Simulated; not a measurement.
# Nb4Ga: from a guess to a relaxed structure, part 3 of 3

Where does this trial cell of Nb4Ga go when cell and atoms are let free?

DFT PBE, scalar-relativistic, plane waves, PAW. Earlier steps stand in the parts before.

## (4) Final relaxation

The end of the coarse run is made exact in the group found at a tolerance of 0.06 Å and reduced to its primitive cell.

input.yaml

```yaml
crystal:
  lattice:
    - [4.725686226, 0.0, 0.0]
    - [0.0, 4.725686226, 0.0]
    - [0.0, 0.0, 4.725686226]
  atoms:
    - { symbol: Nb, position: [0.5, 0.0, 0.0] }
    - { symbol: Nb, position: [0.0, 0.5, 0.0] }
    - { symbol: Nb, position: [0.0, 0.0, 0.5] }
    - { symbol: Nb, position: [0.5, 0.5, 0.5] }
    - { symbol: Ga, position: [0.0, 0.0, 0.0] }
basis:
  ecutwfc: 420
kpoints:
  mp_grid: { grid: [8, 8, 8] }
hamiltonian:
  xc: pbe
scf:
  occupations: { method: gaussian, width: 0.1 }
output:
  forces: true
  stress: true
  eigenvalues: true
relax:
  adjacent_minimum: "off"
  f_tol: 0.01
  max_steps: 80
  cell: { stress_tol: 0.05 }
```

Command:

```bash
$ dft run input.yaml --threads 1 --pin off --max-ram 2048MiB --backend cpu --events-out ev --progress --plain --runs-dir out
```

Output:

```text
Warning: RAYON_NUM_THREADS=1 ignored (pool sized by the plan → 1); use --threads N
Engine: dft, aarch64-unknown-linux-gnu
Pseudopotentials: kind: paw
Pseudopotential: Nb, paw, valence charge 13, recommended cutoff 420 eV (normal), Nb.paw
Pseudopotential: Ga, paw, valence charge 13, recommended cutoff 420 eV (normal), Ga.paw
Functional definition: PBE
  parameter kappa = 0.804
  parameter beta = 0.06672455060314922
  exchange = pbe_x(kappa = kappa, mu = beta*pi^2/3)
  correlation = pbe_c(beta = beta)
Crystal: 5 atoms, lattice volume = 105.535 Å³
Basis set: ecut = 420 eV, 2103 PW (Γ), exchange–correlation on 64×64×64 points (8 copies of the dense FFT grid, shifted against one another)
Bands: 39, of which v1, the nominal top of the filled ones, is band 33 counted from 1 (32 counted from 0)
Symmetry: 48 space group operations
Space group: Pm-3m (ITA 221), of the structure as read, at distance tolerance 4.7e-5 Å
k-points: 35 of 512
Non-local potential: Nb, projectors of the file, l = 0: 3, l = 1: 2, l = 2: 2, l = 3: 1
Non-local potential: Ga, projectors of the file, l = 0: 2, l = 1: 2, l = 2: 3, l = 3: 1
PAW form: soft (Blöchl's): semilocal exchange-correlation on the pseudo side does not see the compensation charge
PAW one-centre angular grid: Nb, 590 points (default); XC on 64 Gauss nodes
PAW one-centre angular grid: Ga, 590 points (default); XC on 64 Gauss nodes
Initial density: superposition of atomic densities (neutral atoms: chi_scale 0, normalization atom), corrected by the library's trained network
Initial wavefunctions: pseudopotential atomic-orbital guess
Functional: x = pbe(κ = 0.804, μ = 0.2195149727645171), c = pbe(β = 0.06672455060314922)
SCF iter   1: F=—  HF=-21986.615444 eV  |F-HF|=—  |Δ(HF+E_count)|=         —  Δρ=6.32e-3  dr2=5.56e-2  ethr=1.77e-3  ⟨swp⟩=5.1  Hψ=5275  notcnv=0
preconditioner: auto → Kerker (q_TF=auto, 2.517 Å⁻¹)  [metal: Δε(μ)=0.024 eV  Ē_g=7.009 eV  σ=0.100 eV  W_gap=0.13  n_scr=26 (ndim 8)  ℏωp=20.8 eV  f_vac=0.000  D(μ)=5.74/eV (n_scr^D=56)]
SCF iter   2: F=—  HF=-21986.610208 eV  |F-HF|=—  |Δ(HF+E_count)|=   5.24e-3  Δρ=3.11e-3  dr2=1.08e-2  ethr=8.55e-5  ⟨swp⟩=1.9  Hψ=1859  notcnv=0  defer=2
SCF iter   3: F=—  HF=-21986.609794 eV  |F-HF|=—  |Δ(HF+E_count)|=   4.14e-4  Δρ=1.23e-3  dr2=1.24e-3  ethr=1.66e-5  ⟨swp⟩=2.0  Hψ=1877  notcnv=0  defer=2
SCF iter   4: F=—  HF=-21986.609227 eV  |F-HF|=—  |Δ(HF+E_count)|=   5.67e-4  Δρ=4.44e-4  dr2=1.40e-4  ethr=1.90e-6  ⟨swp⟩=2.0  Hψ=1825  notcnv=0  defer=2
SCF iter   5: F=—  HF=-21986.609253 eV  |F-HF|=—  |Δ(HF+E_count)|=   2.64e-5  Δρ=1.12e-4  dr2=9.22e-6  ethr=2.15e-7  ⟨swp⟩=2.0  Hψ=1558  notcnv=0  defer=2
SCF iter   6: F=—  HF=-21986.609400 eV  |F-HF|=—  |Δ(HF+E_count)|=   1.47e-4  Δρ=1.72e-5  dr2=3.06e-7  ethr=1.42e-8  ⟨swp⟩=2.1  Hψ=1468  notcnv=0  defer=2
SCF iter   7: F=-21986.609400 eV  HF=-21986.609400 eV  |F-HF|=1.93e-8  |Δ(HF+E_count)|=   1.35e-7  Δρ=6.09e-6  dr2=4.34e-8  ethr=1.54e-10  ⟨swp⟩=6.9  Hψ=4883  notcnv=0
SCF 1 converged in 7 iterations: F = -21986.609400 eV  dr2 = 4.34e-8
relax step   1: F+E_penalty+E_count = -21986.60940035 eV  Δ(F+E_penalty+E_count) = +0.000e0 eV  max|allowed force component| = 1.104e-29 eV/Å  Δτ_max = 0.0000 Å  P = -0.170 GPa  Ω = 105.535 Å³  (7 SCF iters, dr2 threshold 1.00e-7 eV, accepted)
Crystal: 5 atoms, lattice volume = 105.327 Å³
Initial density: handed on by an earlier stage of this run
Initial wavefunctions: those handed on with the density
iter 1 solved again at ethr=2.46e-7 eV; its pass at ethr=3.10e-3 eV (dr2=1.60e-4 eV) is discarded
SCF iter   1: F=—  HF=-21986.609364 eV  |F-HF|=—  |Δ(HF+E_count)|=         —  Δρ=2.26e-4  dr2=1.62e-4  ethr=2.46e-7  ⟨swp⟩=2.1  Hψ=6399  notcnv=0
preconditioner: auto → Kerker (q_TF=auto, 2.517 Å⁻¹)  [metal: Δε(μ)=0.022 eV  Ē_g=6.926 eV  σ=0.100 eV  W_gap=0.13  n_scr=26 (ndim 8)  ℏωp=20.8 eV  f_vac=0.000  D(μ)=5.93/eV (n_scr^D=56)]
SCF iter   2: F=—  HF=-21986.609355 eV  |F-HF|=—  |Δ(HF+E_count)|=   9.76e-6  Δρ=1.05e-4  dr2=3.06e-5  ethr=2.46e-7  ⟨swp⟩=1.3  Hψ=1374  notcnv=0
SCF iter   3: F=—  HF=-21986.609495 eV  |F-HF|=—  |Δ(HF+E_count)|=   1.40e-4  Δρ=2.24e-5  dr2=5.10e-7  ethr=4.71e-8  ⟨swp⟩=1.9  Hψ=1462  notcnv=0
iter 4 did not close the SCF: its close was put off for the readings that it lacked (scf_convergence_deferred on its scf_iter line)
SCF iter   4: F=-21986.609495 eV  HF=-21986.609495 eV  |F-HF|=1.43e-8  |Δ(HF+E_count)|=   2.00e-8  Δρ=4.19e-6  dr2=2.12e-8  ethr=7.84e-10  ⟨swp⟩=2.1  Hψ=1837  notcnv=0
iter 5 did not close the SCF: its close was put off for the readings that it lacked (scf_convergence_deferred on its scf_iter line)
SCF iter   5: F=-21986.609495 eV  HF=-21986.609495 eV  |F-HF|=9.23e-9  |Δ(HF+E_count)|=   2.24e-9  Δρ=2.38e-6  dr2=4.37e-9  ethr=3.26e-11  ⟨swp⟩=2.0  Hψ=1936  notcnv=0
SCF iter   6: F=-21986.609495 eV  HF=-21986.609495 eV  |F-HF|=3.86e-10  |Δ(HF+E_count)|=   2.67e-9  Δρ=5.95e-7  dr2=5.53e-10  ethr=6.72e-12  ⟨swp⟩=1.5  Hψ=3497  notcnv=0
SCF 2 converged in 6 iterations: F = -21986.609495 eV  dr2 = 5.53e-10
relax step   2: F+E_penalty+E_count = -21986.60949502 eV  Δ(F+E_penalty+E_count) = -9.468e-5 eV  max|allowed force component| = 3.050e-30 eV/Å  Δτ_max = 0.0000 Å  P = +0.089 GPa  Ω = 105.327 Å³  energy of the carried Pulay correction = +4.196e-5 eV  (6 SCF iters, dr2 threshold 7.23e-8 eV, accepted)
Crystal: 5 atoms, lattice volume = 105.398 Å³
iter 1 solved again at ethr=2.92e-8 eV; its pass at ethr=3.10e-3 eV (dr2=1.90e-5 eV) is discarded
SCF iter   1: F=—  HF=-21986.609354 eV  |F-HF|=—  |Δ(HF+E_count)|=         —  Δρ=7.80e-5  dr2=1.92e-5  ethr=2.92e-8  ⟨swp⟩=2.3  Hψ=6403  notcnv=0
preconditioner: auto → Kerker (q_TF=auto, 2.517 Å⁻¹)  [metal: Δε(μ)=0.022 eV  Ē_g=6.924 eV  σ=0.100 eV  W_gap=0.12  n_scr=26 (ndim 8)  ℏωp=20.8 eV  f_vac=0.000  D(μ)=5.92/eV (n_scr^D=56)]
SCF iter   2: F=—  HF=-21986.609501 eV  |F-HF|=—  |Δ(HF+E_count)|=   1.46e-4  Δρ=3.62e-5  dr2=3.61e-6  ethr=2.92e-8  ⟨swp⟩=1.3  Hψ=1374  notcnv=0
SCF iter   3: F=—  HF=-21986.609500 eV  |F-HF|=—  |Δ(HF+E_count)|=   3.25e-7  Δρ=7.59e-6  dr2=5.78e-8  ethr=5.56e-9  ⟨swp⟩=1.9  Hψ=1463  notcnv=0
iter 4 did not close the SCF: its close was put off for the readings that it lacked (scf_convergence_deferred on its scf_iter line)
SCF iter   4: F=-21986.609500 eV  HF=-21986.609500 eV  |F-HF|=3.48e-9  |Δ(HF+E_count)|=   4.32e-9  Δρ=1.12e-6  dr2=1.44e-9  ethr=8.89e-11  ⟨swp⟩=2.0  Hψ=1949  notcnv=0
iter 5 did not close the SCF: its close was put off for the readings that it lacked (scf_convergence_deferred on its scf_iter line)
SCF iter   5: F=-21986.609500 eV  HF=-21986.609500 eV  |F-HF|=2.92e-9  |Δ(HF+E_count)|=  3.64e-11  Δρ=1.27e-6  dr2=1.10e-9  ethr=2.22e-12  ⟨swp⟩=2.0  Hψ=1964  notcnv=0
SCF iter   6: F=-21986.609500 eV  HF=-21986.609500 eV  |F-HF|=1.75e-10  |Δ(HF+E_count)|=  9.17e-10  Δρ=3.08e-7  dr2=9.69e-11  ethr=1.70e-12  ⟨swp⟩=1.7  Hψ=3420  notcnv=0
SCF 3 converged in 6 iterations: F = -21986.609500 eV  dr2 = 9.69e-11
relax step   3: F+E_penalty+E_count = -21986.60950035 eV  Δ(F+E_penalty+E_count) = -5.330e-6 eV  max|allowed force component| = 6.968e-30 eV/Å  Δτ_max = 0.0000 Å  P = -0.000 GPa  Ω = 105.398 Å³  energy of the carried Pulay correction = +2.755e-5 eV  (6 SCF iters, dr2 threshold 1.98e-8 eV, accepted)
Initial wavefunctions: pseudopotential atomic-orbital guess (no wavefunctions were taken with the density)
iter 1 solved again at ethr=2.98e-8 eV; its pass at ethr=3.10e-3 eV (dr2=1.94e-5 eV) is discarded
SCF iter   1: F=—  HF=-21986.609318 eV  |F-HF|=—  |Δ(HF+E_count)|=         —  Δρ=3.00e-6  dr2=2.16e-9  ethr=2.98e-8  ⟨swp⟩=3.1  Hψ=8644  notcnv=0
preconditioner: auto → Kerker (q_TF=auto, 2.517 Å⁻¹)  [metal: Δε(μ)=0.022 eV  Ē_g=6.924 eV  σ=0.100 eV  W_gap=0.12  n_scr=26 (ndim 8)  ℏωp=20.8 eV  f_vac=0.000  D(μ)=5.93/eV (n_scr^D=56)]
SCF iter   2: F=—  HF=-21986.609461 eV  |F-HF|=—  |Δ(HF+E_count)|=   1.43e-4  Δρ=1.58e-6  dr2=6.20e-10  ethr=3.32e-12  ⟨swp⟩=2.9  Hψ=3185  notcnv=0
iter 3 did not close the SCF: its close was put off for the readings that it lacked (scf_convergence_deferred on its scf_iter line)
SCF iter   3: F=-21986.609461 eV  HF=-21986.609461 eV  |F-HF|=3.64e-12  |Δ(HF+E_count)|=  2.44e-10  Δρ=3.57e-7  dr2=4.48e-11  ethr=1.00e-12  ⟨swp⟩=2.9  Hψ=2415  notcnv=0
iter 4 did not close the SCF: its close was put off for the readings that it lacked (scf_convergence_deferred on its scf_iter line)
SCF iter   4: F=-21986.609461 eV  HF=-21986.609461 eV  |F-HF|=3.64e-12  |Δ(HF+E_count)|=    0.00e0  Δρ=8.41e-8  dr2=5.48e-12  ethr=1.00e-12  ⟨swp⟩=1.0  Hψ=1365  notcnv=0
iter 5 did not close the SCF: its close was put off for the readings that it lacked (scf_convergence_deferred on its scf_iter line)
SCF iter   5: F=-21986.609461 eV  HF=-21986.609461 eV  |F-HF|=7.28e-12  |Δ(HF+E_count)|=  3.64e-12  Δρ=5.80e-8  dr2=1.45e-12  ethr=1.00e-12  ⟨swp⟩=1.0  Hψ=1365  notcnv=0
iter 6 did not close the SCF: its close was put off for the readings that it lacked (scf_convergence_deferred on its scf_iter line)
SCF iter   6: F=-21986.609461 eV  HF=-21986.609461 eV  |F-HF|=0.00e0  |Δ(HF+E_count)|=    0.00e0  Δρ=1.45e-8  dr2=1.66e-13  ethr=1.00e-12  ⟨swp⟩=1.0  Hψ=1365  notcnv=0
SCF iter   7: F=-21986.609461 eV  HF=-21986.609461 eV  |F-HF|=0.00e0  |Δ(HF+E_count)|=    0.00e0  Δρ=3.08e-9  dr2=1.07e-14  ethr=1.00e-12  ⟨swp⟩=2.0  Hψ=3114  notcnv=0
SCF 4 converged in 7 iterations: F = -21986.609461 eV  dr2 = 1.07e-14
relax step   4: F+E_penalty+E_count = -21986.60946109 eV  Δ(F+E_penalty+E_count) = +3.926e-5 eV  max|allowed force component| = 6.916e-30 eV/Å  Δτ_max = 0.0000 Å  P = -0.000 GPa  Ω = 105.398 Å³  stress off target by 7.42e-5 GPa  SCF on the basis re-selected at this cell (its energy is not comparable with the rows above)  (7 SCF iters)
basis re-selected at this cell: Δ(F+E_penalty+E_count) = +3.926e-5 eV, ΔP = +0.000 GPa vs the last step (what re-selecting the basis moved, of the pressure what is left beyond the Pulay correction that the steps carried, after the strain that the cell walked since its last selection, with what the two solves' SCF thresholds leave and, on support functions, any second-order correction that the steps lacked; it is no measure of the basis error at this ecutwfc). This SCF's stress stands 7.42e-5 GPa from its target on what of the cell is left free (relax.cell.stress_tol is 5.00e-2 GPa) and its largest allowed force component is 6.92e-30 eV/Å (relax.f_tol is 1.00e-2 eV/Å): within both
SCF converged after 7 iterations
Free energy (F): -21986.609461 eV
Harris-Foulkes:  -21986.609461 eV  (|F-HF|=0.00e0)
Internal energy: -21986.579831 eV  (E = F + TS)
E sigma→0 (E₀):  -21986.594646 eV
Entropy (-TS):   -0.029630 eV (-5.926 meV/atom)
Fermi energy:    13.411665 eV
--- Per-component energies (eV) ---
  E_band       = -506.362380
  E_kinetic    = 1678.545640
  E_local      = -5658.266423  (includes V_loc(G=0)·N_el)
  E_nonlocal   = 897.141282
  E_hartree    = 2151.338227
  E_xc         = -767.117159
  E_vxc        = -903.730611  (∫ρ·V_xc dr)
  E_paw        = -14271.869586  (= ΣΔE_a)
  E_vpaw       = -822.728651  (= ΣTr[D̂ρ^β])
  E_aug_tail   = -0.000071  (compensation charges beyond the density's cutoff)
  E_ewald      = -6016.351741
  E_smearing   = -0.029630  (= −TS)
  E_closure    = 0.000000  (closes the sum)
  Σ components = -21986.609461   (vs F -21986.609461, Δ=0.00e0)
--- Forces (eV/Å), atoms counted from 1 ---
  atom   1  Nb     0.00000000     0.00000000     0.00000000
  atom   2  Nb    -0.00000000     0.00000000    -0.00000000
  atom   3  Nb     0.00000000     0.00000000    -0.00000000
  atom   4  Nb    -0.00000000    -0.00000000     0.00000000
  atom   5  Ga    -0.00000000     0.00000000    -0.00000000
  max |Σ_I F_I| component: 8.09e-30 eV/Å
--- Stress (GPa, compression-positive) ---
       -0.000074       0.000000       0.000000
        0.000000      -0.000074      -0.000000
        0.000000      -0.000000      -0.000074
  P = ⅓ Tr σ = -0.0001 GPa (-0.001 kbar)
--- Band table (eV; the first three rows and the last of 35) ---
  k-point 0: bands = ["-41.8946", "-41.5361", "-41.4886", "-41.4886", "-17.9173", "-17.9173", "-17.9173", "-17.7258", "-17.7258", "-17.7258", "-17.5011", "-17.5011", "-17.5011", "-17.4300", "-17.4300", "-17.4300", "-1.2152", "-1.2152", "-1.0300", "-1.0300", "-1.0300", "4.7791", "9.2478", "10.9235", "10.9235", "11.2641", "11.2641", "11.2641", "13.5163", "13.5163", "13.5163", "13.8939", "13.8939", "13.8939", "15.0215", "15.0215", "16.1509", "16.1509", "16.5393"]
  k-point 1: bands = ["-41.8944", "-41.5346", "-41.4902", "-41.4886", "-17.9117", "-17.9117", "-17.9093", "-17.7268", "-17.7255", "-17.7255", "-17.5027", "-17.5027", "-17.5016", "-17.4445", "-17.4348", "-17.4348", "-1.2151", "-1.1925", "-1.0298", "-1.0253", "-1.0253", "4.8969", "9.3497", "10.9635", "11.0280", "11.3067", "11.3067", "11.3273", "13.3147", "13.3990", "13.4993", "13.4993", "13.7531", "13.7531", "14.9788", "15.0574", "15.9035", "16.0624", "16.3893"]
  k-point 2: bands = ["-41.8940", "-41.5304", "-41.4945", "-41.4886", "-17.8973", "-17.8973", "-17.8888", "-17.7271", "-17.7259", "-17.7259", "-17.5054", "-17.5054", "-17.5029", "-17.4825", "-17.4477", "-17.4477", "-1.2149", "-1.1384", "-1.0295", "-1.0140", "-1.0140", "5.2226", "9.5998", "11.0011", "11.3139", "11.4293", "11.4293", "11.5123", "12.3571", "13.0888", "13.1626", "13.1626", "13.8068", "13.8068", "14.6202", "15.1551", "15.2702", "15.7009", "15.7814"]
  k-point 34: bands = ["-41.8927", "-41.5039", "-41.5039", "-41.5039", "-17.9877", "-17.9321", "-17.9321", "-17.9321", "-17.5798", "-17.5798", "-17.5623", "-17.5623", "-17.5623", "-17.4105", "-17.4105", "-17.4105", "-0.9680", "-0.9680", "-0.9680", "-0.9625", "-0.9625", "8.5425", "9.1413", "9.1413", "9.1413", "10.7187", "12.3803", "12.3803", "12.3803", "13.4341", "13.4341", "13.4341", "13.5656", "13.5656", "14.0135", "14.0135", "14.0135", "15.9744", "15.9744"]
--- Relaxed structure (3 steps of the walk, 3 accepted, 1 SCFs on fresh bases) ---
  F+E_penalty+E_count = -21986.60946109 eV   max|allowed force component| = 6.916e-30 eV/Å   (the final SCF, on the basis selected at the relaxed cell)
  cell:  # Å, volume = 105.3982 Å³
    - [4.723649771095431, 2.8888949165808538e-34, 1.2839532962581572e-34]
    - [2.8888949165808538e-34, 4.723649771095431, 4.012354050806741e-36]
    - [1.2839532962581572e-34, 4.012354050806741e-36, 4.723649771095431]
  atoms:
    - { symbol: Nb, position: [0.5, -2.0231320761306148e-38, -7.462372414157441e-39] }
    - { symbol: Nb, position: [2.023132076275051e-37, 0.5, -1.4095592335144022e-38] }
    - { symbol: Nb, position: [1.4924744825499124e-37, 2.6201218698722363e-38, 0.5] }
    - { symbol: Nb, position: [0.5, 0.5, 0.5] }
    - { symbol: Ga, position: [1.1939795860669397e-37, 8.789016402178234e-39, -3.3166099594888e-39] }
```

It took 29 s on 1 thread of Arm Neoverse V1, shared host; peak memory 0.42 GiB.

Step by step:

```csv
step,E - E(step 1) (eV/cell),largest force component (eV/Å),pressure (GPa),volume (Å³)
1,0.0000,0.0000,-0.17,105.53
2,-0.0001,0.0000,0.09,105.33
3,-0.0001,0.0000,0.00,105.40
4,-0.0001,0.0000,0.00,105.40
```

Step 1 is the start. Step 4 repeats the geometry before it on a plane-wave basis chosen anew for that cell, so its energy need not be comparable with the rows above.

|  | before | after | change |
| --- | --- | --- | --- |
| a (Å) | 4.726 | 4.724 | 0.0 % |
| b (Å) | 4.726 | 4.724 | 0.0 % |
| c (Å) | 4.726 | 4.724 | 0.0 % |
| volume (Å³/atom) | 21.11 | 21.08 | -0.1 % |
| shortest distance (Å) | 2.363 | 2.362 | 0.0 % |
| space group (0.01 Å) | Pm-3m | Pm-3m | same |

The run keeps the 48 symmetry operations of the start, so it could not have lowered the symmetry.

## (5) Changed: ecutwfc 25.7 Ry, hubbard.sites [{species: Nb, l: d, u_eff: 3.0}], hubbard.double_counting fll, accuracy medium

input.yaml

```yaml
crystal:
  lattice:
    - [4.7236497711, 0.0, 0.0]
    - [0.0, 4.7236497711, 0.0]
    - [0.0, 0.0, 4.7236497711]
  atoms:
    - { symbol: Nb, position: [0.5, 0.0, 0.0] }
    - { symbol: Nb, position: [0.0, 0.5, 0.0] }
    - { symbol: Nb, position: [0.0, 0.0, 0.5] }
    - { symbol: Nb, position: [0.5, 0.5, 0.5] }
    - { symbol: Ga, position: [0.0, 0.0, 0.0] }
basis:
  ecutwfc: "25.7 Ry"
kpoints:
  mp_grid: { grid: [8, 8, 8] }
hamiltonian:
  xc: pbe
  hubbard: { sites: [{ species: Nb, l: d, u_eff: 3.0 }], double_counting: fll }
scf:
  occupations: { method: gaussian, width: 0.1 }
output:
  forces: true
  eigenvalues: true
  stress: true
accuracy: medium
```

Command:

```bash
$ dft run input.yaml --threads 1 --pin off --max-ram 2048MiB --backend cpu --events-out ev --progress --plain --runs-dir out
```

Output, shortened:

```text
Warning: basis.ecutwfc = 349.6663132609458 eV is below the records' recommended 420 eV, and the density's cutoff is lower with it unless basis.ecutrho_ratio is high enough to keep the records' density cutoff: compare with a run at a higher cutoff
Warning: RAYON_NUM_THREADS=1 ignored (pool sized by the plan → 1); use --threads N
Nb: projections on atomic orbitals take those of the free atom [Ar 3d10] 4s2 4p6 4d4 5s1, of charge +0.00 (hamiltonian.pseudopotentials.projection_atoms); the dataset's partial waves leave at most 4.9e-6 of an orbital's norm unspanned inside its sphere
[...]
Fermi energy:    13.691551 eV
[...]
--- Forces (eV/Å), atoms counted from 1 ---
  atom   1  Nb    -0.00000000    -0.00000000    -0.00000000
  atom   2  Nb     0.00000000    -0.00000000     0.00000000
  atom   3  Nb     0.00000000    -0.00000000     0.00000000
  atom   4  Nb     0.00000000    -0.00000000    -0.00000000
  atom   5  Ga    -0.00000000     0.00000000     0.00000000
[...]
--- Stress (GPa, compression-positive) ---
        2.146325       0.000000       0.000000
       -0.000000       2.146325       0.000000
        0.000000       0.000000       2.146325
  P = ⅓ Tr σ = 2.1463 GPa (21.463 kbar)
--- Band table (eV; the first three rows and the last of 35) ---
[...]
Occupation matrices written to <dir>
```

Wall time 11 s (1 thread of Arm Neoverse V1, shared host); peak memory 0.45 GiB.

```
    run     ending                                        energy change  pressure (GPa)  gap (eV)  force (eV/Å)  cycles  time
 step 4  converged                                                    0             0.0      0.00          0.00       -  29 s
variant  converged  +2.83 eV/atom (U changed: no physical gain or loss)             2.1      0.00          0.00      12  11 s
```

Changing the cutoff, Hubbard U and accuracy level moves the energy by +2.83 eV/atom, and the pressure goes from 0.0 to 2.1 GPa. The U term adds an energy of its own, so the shift says nothing about which run is better. The log warns that the cutoff is under what these potentials recommend, so the shift holds truncation error.

## (6) Outcome

What follows sums up all 3 parts. Changes of volume or cell count from the first structure of part 1.

| quantity | value |
| --- | --- |
| symmetry at the end (tolerance 0.05 Å) | space group Pm-3m (No. 221) |
| conventional cell | a = 4.724 Å, b = 4.724 Å, c = 4.724 Å, α = 90.00°, β = 90.00°, γ = 90.00° |
| volume | 21.08 Å³/atom |
| energy over the elements | +1.11 eV/atom |
| gap on the mesh | none (metal) |

In words: The space group Pm-3m (No. 221) is kept, and the volume per atom grows by 16.7 % from the first guess. With a positive formation energy it can't be a ground state. No finished test with a distortion of lower symmetry is shown, so the end may be a saddle point.
